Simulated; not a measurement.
# CH3BF2: molecular dynamics, part 2 of 2

The plan is to follow the molecule's vibrations and see whether its bonds hold. The start is relaxed first. Runs: 100 steps of 0.25 fs at constant energy, with velocities drawn for 1000 K; 100 steps of 0.25 fs at constant energy (fourth-order Milne integrator), with velocities drawn for 50 K; 100 steps of 0.5 fs at constant energy, with velocities drawn for 700 K. SMILES of the start: CB(F)F.

RHF/def2-SVP. Earlier steps stand in the parts before.

### Step 10. Positions and forces

Positions (Å) and forces (eV/Å):

```xyz
7
time_fs=3.0 T=31 dE=0.0124
B    -0.003   -0.013    0.019   -0.263    0.106    0.263
C    -0.015   -0.017    1.595    0.401   -0.051   -0.021
H    -0.982   -0.316    2.018    0.207    0.229   -0.105
H     0.766   -0.691    1.979   -0.220    0.182   -0.086
H     0.258    0.998    1.942   -0.260   -0.394   -0.062
F     1.116   -0.008   -0.663    0.029   -0.030    0.006
F    -1.111    0.034   -0.685    0.106   -0.042    0.006
7
time_fs=6.2 T=22 dE=0.0180
B    -0.002   -0.017    0.018   -0.355    0.206    0.390
C    -0.019   -0.015    1.602    0.429   -0.296   -0.738
H    -0.974   -0.299    2.031   -0.152    0.167    0.006
H     0.747   -0.696    1.970    0.111   -0.126    0.102
H     0.283    0.977    1.935   -0.158    0.188    0.149
F     1.119   -0.005   -0.666   -0.051   -0.061    0.077
F    -1.112    0.033   -0.686    0.177   -0.078    0.014
7
time_fs=9.5 T=26 dE=0.0157
B    -0.004   -0.020    0.019   -0.175    0.284    0.229
C    -0.018   -0.016    1.603    0.328   -0.287   -0.663
H    -0.978   -0.266    2.043   -0.147    0.053   -0.054
H     0.735   -0.710    1.970    0.099   -0.127    0.127
H     0.291    0.970    1.941   -0.030    0.261    0.109
F     1.120   -0.003   -0.667   -0.249   -0.088    0.222
F    -1.112    0.033   -0.686    0.174   -0.097    0.030
7
time_fs=12.5 T=26 dE=0.0157
B    -0.008   -0.020    0.023    0.121    0.304   -0.072
C    -0.016   -0.018    1.599    0.258    0.066    0.136
H    -0.993   -0.230    2.049    0.212   -0.031   -0.247
H     0.731   -0.732    1.979   -0.227    0.192   -0.031
H     0.295    0.982    1.954   -0.054   -0.339   -0.184
F     1.121   -0.002   -0.668   -0.427   -0.100    0.348
F    -1.111    0.031   -0.687    0.116   -0.093    0.050
7
time_fs=15.5 T=31 dE=0.0123
B    -0.010   -0.018    0.026    0.349    0.241   -0.269
C    -0.011   -0.020    1.595   -0.011    0.170    0.130
H    -0.994   -0.198    2.035    0.029   -0.185   -0.153
H     0.711   -0.741    1.988   -0.063    0.049    0.007
H     0.296    0.971    1.954    0.127   -0.114   -0.149
F     1.119    0.000   -0.667   -0.467   -0.089    0.371
F    -1.110    0.030   -0.687    0.037   -0.071    0.063
7
time_fs=18.8 T=31 dE=0.0122
B    -0.010   -0.014    0.027    0.363    0.092   -0.268
C    -0.007   -0.021    1.593   -0.278    0.026   -0.222
H    -0.994   -0.180    2.007   -0.248   -0.205    0.051
H     0.685   -0.748    1.999    0.198   -0.208    0.066
H     0.310    0.953    1.942    0.274    0.384    0.072
F     1.115    0.000   -0.664   -0.278   -0.054    0.231
F    -1.109    0.027   -0.687   -0.031   -0.034    0.070
7
time_fs=22.0 T=39 dE=0.0071
B    -0.007   -0.009    0.026    0.101   -0.073   -0.110
C    -0.004   -0.022    1.588   -0.189    0.152    0.260
H    -1.012   -0.180    1.982    0.160    0.017    0.031
H     0.674   -0.771    2.014   -0.076    0.115   -0.181
H     0.347    0.963    1.934   -0.060   -0.207   -0.026
F     1.110    0.001   -0.660    0.121   -0.008   -0.044
F    -1.107    0.025   -0.687   -0.057    0.004    0.071
7
time_fs=25.0 T=24 dE=0.0169
B    -0.003   -0.004    0.024   -0.257   -0.182    0.132
C    -0.003   -0.021    1.586   -0.108    0.151    0.211
H    -1.018   -0.180    1.962    0.208    0.153    0.116
H     0.660   -0.784    2.013   -0.079    0.139   -0.220
H     0.378    0.958    1.926   -0.227   -0.316    0.024
F     1.106    0.001   -0.657    0.526    0.025   -0.318
F    -1.107    0.023   -0.686   -0.064    0.030    0.054
```

Reading of run 2. The temperature starts at 50 K and averages 31 K in the second half, where it ranges from 24 to 42 K; a mean near half the start is what vibrations about a minimum give, since they share energy equally between motion and strain. The total energy strays from its start by at most 0.00 meV/atom, under 0.1 % of the mean kinetic energy, so a step of 0.25 fs is short enough over this time. The bonds all hold.

### Step 11. Run 3

100 steps of 0.5 fs at constant energy, with velocities drawn for 700 K, from the relaxed start.

File input.yaml:

```yaml
crystal:
  periodic: [false, false, false]
  atoms:
    - { symbol: B, position_ang: [-0.005276, -0.00716, 0.022704] }
    - { symbol: C, position_ang: [-0.009337, -0.019611, 1.588656] }
    - { symbol: H, position_ang: [-0.975177, -0.312917, 1.998375] }
    - { symbol: H, position_ang: [0.769409, -0.675191, 1.98166] }
    - { symbol: H, position_ang: [0.215296, 0.990908, 1.945499] }
    - { symbol: F, position_ang: [1.114541, -0.009998, -0.661404] }
    - { symbol: F, position_ang: [-1.109457, 0.033969, -0.68399] }
basis:
  gaussian: { orbitals: def2-SVP }
hamiltonian:
  xc: hf
md:
  timestep: 0.5
  n_steps: 100
  ensemble: nve
  temperature: 700.0
  initial_velocities: maxwell_boltzmann
  seed: 299963
```

The run is started by

```console
$ dft run input.yaml --threads 1 --pin off --max-ram 2048MiB --backend cpu --events-out ev --progress --plain --runs-dir out
```

Output (excerpt; [...] marks lines left out):

```text
Warning: RAYON_NUM_THREADS=1 ignored (pool sized by the plan → 1); use --threads N
[...]
Functional definition: HF
[...]
773 factors; integrals over basis functions are off by at most 4.1e-4 eV
[...]
mean field -7159.65861250 eV, -263.1126010183 hartree, gradient 9.0e-6 eV, S^2 0.000000; 0 other end points of the search recorded, 0 dependent functions left out
[...]
reference -7159.65861250 eV, -263.1126010183 hartree; 16, 16 occupied and 55, 55 virtual orbitals, 773 factors
md step     0: t =     0.00 fs  T =   700.0 K  F+E_penalty+E_count = -7159.65861250 eV  E_kin = 0.452410 eV  conserved = -7159.20620250 eV  (26 SCF iters)
[...]
md step    12: t =     6.00 fs  T =   383.6 K  F+E_penalty+E_count = -7159.45373495 eV  E_kin = 0.247924 eV  conserved = -7159.20581091 eV  (23 SCF iters)
[...]
md step    24: t =    12.00 fs  T =   364.5 K  F+E_penalty+E_count = -7159.43907480 eV  E_kin = 0.235566 eV  conserved = -7159.20350839 eV  (23 SCF iters)
[...]
md step    36: t =    18.00 fs  T =   317.5 K  F+E_penalty+E_count = -7159.40767051 eV  E_kin = 0.205184 eV  conserved = -7159.20248699 eV  (23 SCF iters)
[...]
md step    48: t =    24.00 fs  T =   169.1 K  F+E_penalty+E_count = -7159.31140620 eV  E_kin = 0.109308 eV  conserved = -7159.20209809 eV  (23 SCF iters)
md step    49: t =    24.50 fs  T =   167.3 K  F+E_penalty+E_count = -7159.31032757 eV  E_kin = 0.108099 eV  conserved = -7159.20222856 eV  (23 SCF iters)
```

### Step 12. More of the same log: dynamics from the start

Output, continued (excerpt; [...] marks lines left out):

```text
md step    50: t =    25.00 fs  T =   198.5 K  F+E_penalty+E_count = -7159.33096004 eV  E_kin = 0.128280 eV  conserved = -7159.20267970 eV  (23 SCF iters)
[...]
md step    62: t =    31.00 fs  T =   476.2 K  F+E_penalty+E_count = -7159.51327052 eV  E_kin = 0.307761 eV  conserved = -7159.20550986 eV  (23 SCF iters)
[...]
md step    74: t =    37.00 fs  T =   562.1 K  F+E_penalty+E_count = -7159.56869781 eV  E_kin = 0.363286 eV  conserved = -7159.20541135 eV  (23 SCF iters)
[...]
md step    86: t =    43.00 fs  T =   352.5 K  F+E_penalty+E_count = -7159.43252560 eV  E_kin = 0.227789 eV  conserved = -7159.20473701 eV  (22 SCF iters)
[...]
md step    98: t =    49.00 fs  T =   448.0 K  F+E_penalty+E_count = -7159.49435830 eV  E_kin = 0.289532 eV  conserved = -7159.20482582 eV  (23 SCF iters)
[...]
md step    99: t =    49.50 fs  T =   356.7 K  F+E_penalty+E_count = -7159.43351326 eV  E_kin = 0.230513 eV  conserved = -7159.20300071 eV  (23 SCF iters)
[...]
md step   100: t =    50.00 fs  T =   289.2 K  F+E_penalty+E_count = -7159.38844073 eV  E_kin = 0.186933 eV  conserved = -7159.20150816 eV  (28 SCF iters)
Total energy: -7159.38844073 eV, -263.1026723890 hartree
Atom 0 at    -0.022823    -0.013947     0.033729 Å, force     0.914115     0.542861    -1.892536 eV/Å
Atom 1 at     0.003090    -0.001892     1.547057 Å, force    -2.067027    -1.434549    -0.249793 eV/Å
Atom 2 at    -0.964900     0.127178     1.974300 Å, force    -0.879380     0.034386     0.343482 eV/Å
Atom 3 at     0.402100    -0.908024     1.908507 Å, force     0.423884    -1.616791     0.382428 eV/Å
Atom 4 at     0.620736     0.687938     1.952656 Å, force     2.242277     2.798207     1.060992 eV/Å
Atom 5 at     1.133938     0.023509    -0.640097 Å, force    -1.050100    -0.172901     0.243539 eV/Å
Atom 6 at    -1.129295    -0.001800    -0.680492 Å, force     0.416231    -0.151213     0.111890 eV/Å
Dipole moment:    -0.014522    -0.030792     0.399519 e Å
```

Wall time 58 s (1 thread of Intel Xeon 6975P-C (Granite Rapids), shared host); peak memory 0.13 GiB.

### Step 13. What the atoms did

The trajectory, every 8 steps (energies from step 0):

| time (fs) | T (K) | potential energy change (meV/atom) | total energy change (meV/atom) |
| --- | --- | --- | --- |
| 0.0 | 700 | 0.0 | 0.00 |
| 4.0 | 272 | 40.0 | 0.50 |
| 8.0 | 111 | 55.1 | 0.74 |
| 12.0 | 364 | 31.4 | 0.39 |
| 16.0 | 522 | 16.5 | 0.09 |
| 20.0 | 436 | 24.5 | 0.22 |
| 24.0 | 169 | 49.6 | 0.59 |
| 28.0 | 265 | 40.4 | 0.27 |
| 32.0 | 585 | 10.7 | 0.06 |
| 36.0 | 478 | 20.8 | 0.37 |
| 40.0 | 121 | 54.2 | 0.74 |
| 44.0 | 243 | 42.7 | 0.46 |
| 48.0 | 546 | 14.3 | 0.01 |
| 50.0 | 289 | 38.6 | 0.67 |

time (fs), T (K) and a bar:
```
      0.0        700 ##############################
      2.0        394 ##############
      4.5        317 ##########
      6.5        328 ##########
      8.5        138 
     11.0        484 ##################
     13.0        253 ######
     15.0        400 ##############
     17.5        403 ##############
     19.5        345 ###########
     21.5        518 ####################
     24.0        169 ##
     26.0        310 #########
     28.5        191 ###
     30.5        359 ############
     32.5        566 #######################
     35.0        391 ##############
     37.0        562 #######################
     39.0        264 #######
     41.5        310 #########
     43.5        300 #########
     45.5        215 ####
     48.0        546 ######################
     50.0        289 ########
```

### Step 14. Snapshots as a file

Extended XYZ, with forces in eV/Å:

```xyz
7
time_fs=6.0 T=384 dE=0.2049
B    -0.014   -0.051    0.064    0.949    1.778   -2.991
C    -0.013    0.009    1.582   -0.307   -0.907    1.367
H    -0.988   -0.288    1.951   -0.246   -0.054    0.190
H     0.705   -0.718    1.935    0.315   -0.420    0.253
H     0.257    0.924    2.099    0.081    0.515   -0.525
F     1.112    0.000   -0.680   -0.920   -0.455    1.089
F    -1.098    0.035   -0.688    0.128   -0.456    0.617
7
time_fs=12.5 T=298 dE=0.2634
B     0.006   -0.039    0.025   -0.203    1.379    0.662
C    -0.023    0.006    1.610    1.039   -0.163    0.901
H    -1.042   -0.252    1.955    0.562    0.366    0.030
H     0.669   -0.835    1.944   -0.770    1.217   -0.076
H     0.342    1.010    2.110   -0.774   -2.164   -1.297
F     1.095    0.002   -0.681    0.823   -0.311   -0.072
F    -1.085    0.028   -0.683   -0.677   -0.324   -0.147
7
time_fs=19.0 T=278 dE=0.2775
B     0.016    0.019    0.005   -1.118   -0.767    2.332
C    -0.025   -0.022    1.631   -1.408   -1.401   -3.377
H    -1.026   -0.131    2.002   -0.618   -0.071    0.128
H     0.578   -0.787    2.023    1.044   -1.168    0.560
H     0.341    0.877    1.925    1.331    3.067    1.393
F     1.095   -0.002   -0.683    1.550    0.149   -0.602
F    -1.086    0.015   -0.680   -0.780    0.190   -0.435
7
time_fs=25.0 T=198 dE=0.3277
B    -0.003    0.052    0.048    0.583   -1.856   -1.526
C    -0.033   -0.051    1.601    1.148    2.500    1.960
H    -1.053   -0.019    2.041    0.649   -0.268   -0.463
H     0.598   -0.821    2.130   -0.708    0.668   -1.031
H     0.456    0.982    1.925   -0.915   -2.018   -0.446
F     1.119   -0.003   -0.693   -0.880    0.466    1.126
F    -1.099    0.005   -0.684    0.124    0.508    0.380
7
time_fs=31.0 T=476 dE=0.1453
B    -0.008    0.030    0.052    0.736   -1.073   -2.213
C    -0.026   -0.029    1.593   -0.019   -0.148   -0.140
H    -1.019    0.010    1.993   -0.635   -0.195    0.225
H     0.539   -0.839    2.035    0.051   -0.504   -0.156
H     0.475    0.840    1.925    0.720    1.374    0.587
F     1.130    0.004   -0.685   -1.347    0.263    1.211
F    -1.112    0.004   -0.682    0.495    0.282    0.486
7
time_fs=37.5 T=553 dE=0.0951
B     0.006   -0.027   -0.005   -0.826    1.045    1.852
C    -0.013    0.007    1.593   -0.325   -0.409   -1.190
H    -1.043   -0.021    1.962    0.268    0.222    0.075
H     0.461   -0.931    1.870    0.303   -0.117    0.542
H     0.553    0.852    2.002   -0.115   -0.248   -0.036
F     1.119    0.016   -0.655    0.750   -0.220   -0.749
F    -1.117    0.009   -0.672   -0.054   -0.272   -0.494
7
time_fs=44.0 T=243 dE=0.2986
B    -0.003   -0.049   -0.009   -0.379    1.816    1.615
C    -0.005    0.019    1.561    0.870   -0.752    1.554
H    -1.030    0.021    1.974    0.530    0.222   -0.167
H     0.430   -0.995    1.843   -0.314    1.200    0.072
H     0.646    0.833    2.096   -1.256   -1.612   -1.435
F     1.121    0.023   -0.638    0.749   -0.400   -1.004
F    -1.122    0.007   -0.671   -0.200   -0.475   -0.635
7
time_fs=50.0 T=289 dE=0.2702
B    -0.023   -0.014    0.034    0.914    0.543   -1.893
C     0.003   -0.002    1.547   -2.067   -1.435   -0.250
H    -0.965    0.127    1.974   -0.879    0.034    0.344
H     0.402   -0.908    1.909    0.424   -1.617    0.382
H     0.621    0.688    1.953    2.242    2.798    1.061
F     1.134    0.024   -0.640   -1.050   -0.173    0.243
F    -1.129   -0.002   -0.680    0.416   -0.151    0.112
```

Reading of run 3. The temperature starts at 700 K and averages 356 K in the second half, where it ranges from 121 to 585 K; a mean near half the start is what vibrations about a minimum give, since they share energy equally between motion and strain. The total energy strays from its start by at most 0.74 meV/atom, 2.2 % of the mean kinetic energy, fair for a step of 0.5 fs. No bond forms or breaks.

### Step 15. Summary of results

The summary covers parts 1 to 2.

| quantity | value |
| --- | --- |
| relaxation of the start | 4 moves, 0.069 eV lower |
| run 1: length | 100 steps of 0.25 fs |
| run 1: temperature, first and last step | 1000 and 396 K |
| run 1: temperature, second half | mean 510 K, from 362 to 641 K |
| run 1: potential energy, second half | +45 meV/atom from this run's first step |
| run 1: largest change of the total energy | 0.12 meV/atom |
| run 1: bonds formed or broken | 0 |
| run 2: length | 100 steps of 0.25 fs |
| run 2: temperature, first and last step | 50 and 24 K |
| run 2: temperature, second half | mean 31 K, from 24 to 42 K |
| run 2: potential energy, second half | +2 meV/atom from this run's first step |
| run 2: largest change of the total energy | 0.00 meV/atom |
| run 2: bonds formed or broken | 0 |
| run 3: length | 100 steps of 0.5 fs |
| run 3: temperature, first and last step | 700 and 289 K |
| run 3: temperature, second half | mean 356 K, from 121 to 585 K |
| run 3: potential energy, second half | +32 meV/atom from this run's first step |
| run 3: largest change of the total energy | 0.74 meV/atom |
| run 3: bonds formed or broken | 0 |

What this shows: Mean temperatures of the second halves: 510 K, 31 K, 356 K. No bond formed or broke in any run. 50 fs on 7 atoms is far too short and small for converged averages. The nuclei move classically, without zero-point motion, which matters most for hydrogen.
